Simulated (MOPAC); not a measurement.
# CH2ClIO (SMILES OC(Cl)I) at AM1

What is the adiabatic ionisation energy of CH2ClIO at AM1? 

Program for the calculation: MOPAC 23.2.5.

15 further runs of the same task are left out: 15 set aside as unsound or not needed.

## (1) The system as given

CH2ClIO has 6 atoms, charge 0, and is taken as a singlet. As SMILES, `OC(Cl)I`. All atoms were displaced at random from a relaxed shape. The run starts from this shape.

Bond lengths: O1–C2 1.341 Å, C2–Cl3 1.788 Å, C2–I4 2.172 Å, O1–H5 0.984 Å, C2–H6 1.091 Å. Angles: O1–C2–Cl3 113.1°, O1–C2–I4 113.4°, Cl3–C2–I4 108.5°, O1–C2–H6 109.3°, Cl3–C2–H6 107.4°, I4–C2–H6 104.6°, C2–O1–H5 109.0°.

## (2) A structure relaxation at AM1

Contents of mol.mop:

```
am1 mullik gnorm=0.05 gradients cycles=300 disp aux(precision=9) threads=1
CH2ClIO

O      0.200700     1.063477    -0.462439
C     -0.291824    -0.026582     0.144196
Cl     0.508302    -0.384064     1.703156
I     -0.216624    -1.809519    -1.094547
H      1.157642     0.924390    -0.642572
H     -1.352723     0.122082     0.348439
```

The run is started by

```console
$ mopac mol.mop
```

mol.out:

```text
MOPAC v23.2.5
AM1 CALCULATION RESULTS
[...]
 *  GNORM      - EXIT WHEN GRADIENT NORM DROPS BELOW 0.050
[...]
           Empirical Formula: C H2 O Cl I  =     6 atoms
      MOLECULAR POINT GROUP   :   C1
[...]
 CYCLE:     1 TIME:   0.000 TIME LEFT:  2.00D  GRAD.:   106.009 HEAT: -36.84607
[...]
 CYCLE:    18 TIME:   0.000 TIME LEFT:  2.00D  GRAD.:     0.031 HEAT: -39.86230
[...]
     SCF FIELD WAS ACHIEVED
[...]
                              SUM =        -39.86230 KCAL/MOL = FINAL HEAT OF FORMATION
          TOTAL ENERGY            =      -1197.37505 EV
          ELECTRONIC ENERGY       =      -2715.70941 EV
          CORE-CORE REPULSION     =       1518.33436 EV
          COSMO AREA              =        119.05 SQUARE ANGSTROMS
          COSMO VOLUME            =        109.15 CUBIC ANGSTROMS
          GRADIENT NORM           =          0.03098          =       0.01265 PER ATOM
          IONIZATION POTENTIAL    =         10.974785 EV
          HOMO LUMO ENERGIES (EV) =        -10.975 -0.780
          NO. OF FILLED LEVELS    =         13
          MOLECULAR WEIGHT        =        192.3837         POINT GROUP:  C1
[...]
                             CARTESIAN COORDINATES
   1    O        0.206586181     1.093500688    -0.473149818
   2    C       -0.283427944    -0.067203537     0.125151581
   3   Cl        0.499705922    -0.409493150     1.669897876
   4    I       -0.215989788    -1.802989000    -1.068424541
   5    H        1.159629892     1.000230387    -0.618178128
   6    H       -1.363280899     0.144393424     0.336592641
           Empirical Formula: C H2 O Cl I  =     6 atoms
      MOLECULAR POINT GROUP   :   C1
[...]
              NET ATOMIC CHARGES AND DIPOLE CONTRIBUTIONS
  ATOM NO.   TYPE          CHARGE      No. of ELECS.   s-Pop       p-Pop
    1          O          -0.275394        6.2754     1.86787     4.40753
    2          C          -0.088766        4.0888     1.28980     2.79897
    3         Cl          -0.104938        7.1049     1.98675     5.11819
    4          I           0.078513        6.9215     1.97656     4.94493
    5          H           0.226651        0.7733     0.77335
    6          H           0.163935        0.8361     0.83607
 DIPOLE           X         Y         Z       TOTAL
 POINT-CHG.    -0.297    -0.689    -1.080     1.315
 HYBRID         0.501     0.745     0.668     1.119
 SUM            0.204     0.057    -0.412     0.463
[...]
 * JOB ENDED NORMALLY *
[...]
```

Wall time 0.06 s (1 thread of Arm Neoverse V2, shared host).

The path in brief:

```csv
step,energy from the first frame kept (eV),largest force (eV/Å)
0,0.0000,3.2925
1,-0.0023,2.9713
2,-0.0776,1.7149
3,-0.1191,0.7182
4,-0.1208,0.4622
5,-0.1270,0.2490
6,-0.1282,0.1266
7,-0.1289,0.0697
8,-0.1301,0.0679
9,-0.1303,0.0309
10,-0.1304,0.0234
11,-0.1305,0.0288
12,-0.1307,0.0232
13,-0.1308,0.0172
14,-0.1308,0.0134
15,-0.1308,0.0055
16,-0.1308,0.0034
17,-0.1308,0.0007
```

After the run. Bond lengths: O1–C2 1.395 Å, C2–Cl3 1.765 Å, C2–I4 2.108 Å, O1–H5 0.969 Å, C2–H6 1.121 Å. Angles: O1–C2–Cl3 112.4°, O1–C2–I4 115.5°, Cl3–C2–I4 108.8°, O1–C2–H6 105.2°, Cl3–C2–H6 107.4°, I4–C2–H6 107.1°, C2–O1–H5 109.3°.

## (3) The doublet cation: a geometry optimisation at AM1

Contents of mol.mop:

```
AM1 DISP DOUBLET GNORM=0.05 CHARGE=1 CYCLES=300 THREADS=1 AUX(PRECISION=6)
optimise of CH2ClIO

O 0.206586 1 1.093501 1 -0.473150 1
C -0.283428 1 -0.067204 1 0.125152 1
Cl 0.499706 1 -0.409493 1 1.669898 1
I -0.215990 1 -1.802989 1 -1.068425 1
H 1.159630 1 1.000230 1 -0.618178 1
H -1.363281 1 0.144393 1 0.336593 1
```

The run is started by

```console
$ mopac mol.mop
```

mol.out:

```text
MOPAC v23.2.5
AM1 CALCULATION RESULTS
[...]
 *  GNORM      - EXIT WHEN GRADIENT NORM DROPS BELOW 0.050
[...]
           Empirical Formula: C H2 O Cl I  =     6 atoms
      MOLECULAR POINT GROUP   :   C1
[...]
 CYCLE:     1 TIME:   0.023 TIME LEFT:  2.00D  GRAD.:   124.251 HEAT:  193.9908
[...]
 CYCLE:    47 TIME:   0.000 TIME LEFT:  2.00D  GRAD.:     0.038 HEAT:  176.9349
[...]
     SCF FIELD WAS ACHIEVED
[...]
                              SUM =        176.93487 KCAL/MOL = FINAL HEAT OF FORMATION
          TOTAL ENERGY            =      -1187.97384 EV
          ELECTRONIC ENERGY       =      -2598.60934 EV
          CORE-CORE REPULSION     =       1410.63550 EV
          COSMO AREA              =        129.17 SQUARE ANGSTROMS
          COSMO VOLUME            =        118.73 CUBIC ANGSTROMS
          GRADIENT NORM           =          0.03838          =       0.01567 PER ATOM
          IONIZATION POTENTIAL    =         14.623487 EV
          ALPHA SOMO LUMO (EV)    =        -15.245 -7.520
          BETA  SOMO LUMO (EV)    =        -14.623 -7.542
          NO. OF ALPHA ELECTRONS  =         13
          NO. OF BETA  ELECTRONS  =         12
          MOLECULAR WEIGHT        =        192.3837         POINT GROUP:  C1
[...]
                             CARTESIAN COORDINATES
   1    O        0.263067472     1.281120615    -0.344624274
   2    C       -0.234558772     0.419877222     0.496386635
   3   Cl        0.550844623    -0.217852016     1.794412462
   4    I       -0.286770347    -2.171935369    -1.327603219
   5    H        1.212546184     1.529775797    -0.204871986
   6    H       -1.319005240     0.189220513     0.299429653
           Empirical Formula: C H2 O Cl I  =     6 atoms
      MOLECULAR POINT GROUP   :   C1
[...]
              NET ATOMIC CHARGES AND DIPOLE CONTRIBUTIONS
  ATOM NO.   TYPE          CHARGE      No. of ELECS.   s-Pop       p-Pop
    1          O          -0.096229        6.0962     1.84534     4.25089
    2          C           0.219281        3.7807     1.33699     2.44373
    3         Cl           0.231725        6.7683     1.98384     4.78444
    4          I           0.035977        6.9640     1.99946     4.96456
    5          H           0.325015        0.6750     0.67499
    6          H           0.284231        0.7158     0.71577
 DIPOLE           X         Y         Z       TOTAL
 POINT-CHG.     0.676     8.272     5.143     9.764
 HYBRID         0.608     0.085     0.129     0.627
 SUM            1.284     8.357     5.272     9.964
[...]
                    (S**2)  =    0.750923
[...]
 * JOB ENDED NORMALLY *
[...]
```

Wall time 0.16 s (1 thread of Arm Neoverse V2, shared host).

Steps, from the record of the run:

| step | energy from the first frame kept (eV) | largest force (eV/Å) |
| --- | --- | --- |
| 0 | 0.0000 | 4.3789 |
| 2 | -0.4008 | 4.2531 |
| 4 | -0.5694 | 2.1970 |
| 6 | -0.6503 | 0.3441 |
| 8 | -0.6967 | 0.4008 |
| 10 | -0.7105 | 0.2669 |
| 12 | -0.7291 | 0.1326 |
| 14 | -0.7326 | 0.0529 |
| 16 | -0.7342 | 0.0565 |
| 18 | -0.7359 | 0.0357 |
| 20 | -0.7366 | 0.0418 |
| 22 | -0.7377 | 0.0346 |
| 24 | -0.7381 | 0.0118 |
| 26 | -0.7384 | 0.0036 |
| 28 | -0.7387 | 0.0026 |
| 30 | -0.7395 | 0.0110 |
| 32 | -0.7394 | 0.0284 |
| 34 | -0.7391 | 0.0847 |
| 36 | -0.7396 | 0.0043 |
| 38 | -0.7396 | 0.0062 |
| 40 | -0.7396 | 0.0046 |
| 42 | -0.7396 | 0.0046 |
| 44 | -0.7396 | 0.0017 |
| 46 | -0.7396 | 0.0011 |

After the run. Bond lengths: O1–C2 1.303 Å, C2–Cl3 1.646 Å, O1–H5 0.991 Å, C2–H6 1.126 Å. Angles: O1–C2–Cl3 125.7°, O1–C2–H6 113.0°, Cl3–C2–H6 121.2°, C2–O1–H5 116.1°. A long bond or contact: C2–I4 3.170 Å.

## (4) What came out

Level: AM1.

| quantity | value |
| --- | --- |
| run 1, AM1: total energy at the end | -44.00272 Eh |
| run 1, AM1: dipole moment | 0.46 D |
| run 1, AM1: HOMO energy | -10.97 eV |
| run 1, AM1: LUMO energy | -0.78 eV |
| run 1, AM1: HOMO–LUMO gap | 10.20 eV |
| run 1, AM1: heat of formation | -39.9 kcal/mol |
| doublet cation: total energy at the end | -43.65723 Eh |
| doublet cation: HOMO energy (over α and β) | -14.62 eV |
| doublet cation: LUMO energy (over α and β) | -7.54 eV |
| doublet cation: heat of formation | 176.9 kcal/mol |
| doublet cation: ⟨S²⟩ | 0.751 |
| adiabatic ionisation energy (to the doublet cation, no zero-point term) | 9.401 eV |

**Reading.** The adiabatic ionisation energy (to the doublet cation, no zero-point term) is 9.40 eV (217 kcal/mol). The second species lost a bond as it relaxed, so this leads to another structure. The optimisation (run 1, AM1) took 17 steps and changed the energy by -0.131 eV. The optimisation (doublet cation) took 46 steps and changed the energy by -0.740 eV.
